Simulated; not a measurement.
# MgGeAs2: the cost of one run

Method: reference: DFT, HSE06, plane waves, PAW.

1 further run of the same task is left out (for a known fault of the program).

### 1 The structure to begin with

It takes space group R3m (No. 160, trigonal). The conventional cell has a = 4.136 Å, b = 4.136 Å, c = 20.426 Å, α = 90.00°, β = 90.00°, γ = 120.00°. Mg (site symmetry 3m) is surrounded by 4 As at 2.50 to 2.71 Å. Around Ge (site symmetry 3m) lie 4 As at 2.34 to 2.59 Å. As (site symmetry 3m) has 1 Ge at 2.34 Å and 3 Mg at 2.50 Å as nearest neighbours. As (site symmetry 3m) has 3 Ge at 2.59 Å and 1 Mg at 2.71 Å as nearest neighbours.

Coordinates:

```
CELL_PARAMETERS angstrom
2.06791 1.19391 6.80862
-2.06791 1.19391 6.80862
0.00000 -2.38781 6.80862
ATOMIC_POSITIONS crystal
Mg 0.00695 0.00695 0.00695
Ge 0.49169 0.49169 0.49169
As 0.37724 0.37724 0.37724
As 0.87412 0.87412 0.87412
```

### 2 Reference

The input, input.yaml:

```yaml
crystal:
  lattice:
    - [2.0679063759, 1.1939063027, 6.8086235728]
    - [-2.0679063759, 1.1939063027, 6.8086235728]
    - [0.0, -2.3878126055, 6.8086235728]
  atoms:
    - { symbol: Mg, position: [1.006946951, 0.006946951, 0.006946951] }
    - { symbol: Ge, position: [0.4916926215, 0.4916926215, 0.4916926215] }
    - { symbol: As, position: [0.3772437644, 0.3772437644, 0.3772437644] }
    - { symbol: As, position: [0.874116663, 0.874116663, 0.874116663] }
kpoints:
  mp_grid: { grid: [4, 4, 4] }
hamiltonian:
  xc: hse06
scf:
  occupations: { method: fermi_dirac, width: 0.02 }
  n_extra_bands: 5
output:
  forces: true
  stress: true
  eigenvalues: true
  write_density: true
  write_potential: true
  elf: true
  volumetric_format: npy
```

The run is started by

```console
dft run input.yaml --threads 4 --pin off --max-ram 3686MiB --backend cpu --events-out ev --progress --plain --runs-dir out
```

What time and memory should one allow on 4 threads of an x86-64 CPU, shared host?

About 47 s, with a peak of 1.9 GiB.
